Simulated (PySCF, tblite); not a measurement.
# C₅H₇GaOSe: geometry, infrared bands and NMR shifts

What infrared bands and NMR shifts should C₅H₇GaOSe (`COc1c[se][c]([GaH2])c1`) show?

The runs use tblite 0.8.0 and PySCF 2.14.0, with density-fitted response routines of our own; the level of theory stands in each step. All values are computed, except where a source is named. Atoms are numbered from 0 throughout.

## 1. Starting geometry

15 atoms, charge 0, multiplicity 1; geometry from: force field or distance geometry start.

Bonds of the start (Å): C0–O1 1.40, O1–C2 1.44, C2–C3 1.36, C3–Se4 1.87, Se4–C5 1.94, C5–Ga6 2.17, C5–C7 1.36, C7–C2 1.34, C0–H8 1.11, C0–H9 1.11, C0–H10 1.11, C3–H11 1.07, Ga6–H12 1.44, Ga6–H13 1.67, C7–H14 1.12.

## 2. Optimising the geometry with GFN2-xTB

The job: settings as JSON, then the geometry in Å.

```
{"job": {"kind": "relax", "xc": "GFN2-xTB", "basis": "xTB"}, "charge": 0, "multiplicity": 1}
C     -2.232000     1.286600    -0.167500
O     -2.090800    -0.103400    -0.255800
C     -0.814900    -0.760100    -0.106000
C     -0.768600    -2.113800    -0.209300
Se     1.012000    -2.630400     0.029500
C      1.478700    -0.762600     0.224400
Ga     3.383500     0.225000     0.573700
C      0.316600    -0.074300     0.109900
H     -3.252800     1.538400    -0.508400
H     -1.473600     1.845600    -0.754900
H     -2.123700     1.617700     0.891200
H     -1.567700    -2.807000    -0.365000
H      4.398200    -0.191800    -0.356700
H      3.408100     1.890300     0.681300
H      0.322500     1.047700     0.191600
```

The run is started by

```bash
OMP_NUM_THREADS=1 python probes_run.py task.json out
```

The driver reads the jobs from task.json and runs them one after another.

**Question.** This job is followed by: GFN2-xTB harmonic vibrations, gas phase; GIAO PBE0/pcSseg-1 NMR shielding, non-relativistic, gas phase. What will the session give for the following? strongest single infrared mode (GFN2-xTB); zero-point energy (GFN2-xTB); 13C shifts against TMS (PBE0/pcSseg-1); 1H shifts against TMS (PBE0/pcSseg-1, means over atoms taken as alike); 17O shifts against H2O (PBE0/pcSseg-1); 77Se shifts against Me2Se (PBE0/pcSseg-1); shieldings of Ga (PBE0/pcSseg-1).

**Answer**, as computed:

| quantity | value |
| --- | --- |
| strongest single infrared mode (GFN2-xTB) | 1638 cm⁻¹, 618 km/mol |
| zero-point energy (GFN2-xTB) | 59.5 kcal/mol |
| 13C shifts against TMS (PBE0/pcSseg-1) | 167.1, 165.6, 136.3, 128.6, 58.7 ppm |
| 1H shifts against TMS (PBE0/pcSseg-1, means over atoms taken as alike) | 7.55, 7.32, 6.52, 4.08 ppm |
| 17O shifts against H2O (PBE0/pcSseg-1) | 91.0 ppm |
| 77Se shifts against Me2Se (PBE0/pcSseg-1) | 594 ppm |
| shieldings of Ga (PBE0/pcSseg-1) | Ga6 1235.7 ppm |

In words: Over 82 steps the energy fell by 0.992 eV; of the close pairs, C5–Ga6 changed most, 2.174 to 1.990 Å. All 39 modes are real, so the xTB geometry is a minimum. The strongest single mode, at 1638 cm⁻¹, moves mainly H12. GFN2-xTB is a fitted tight-binding method: band positions and strengths are rough. Its intensities can rank the bands wrongly. At PBE0/pcSseg-1: The widest tensor belongs to Se4: span 654 ppm, with a paramagnetic part of -1833 ppm. NICS(1)zz of -24 ppm above the planar ring from C2 marks a diatropic (aromatic) ring current. Spin-orbit coupling is left out, which matters for shieldings and couplings at and beside the heavy atoms.

Wall time with 15 atoms in the input: PBE0/pcSseg-1 NMR shielding in PySCF, 54 s, on one thread of Arm Neoverse V2. Time covers all that its run computed. The hosts were shared, so times are rough.
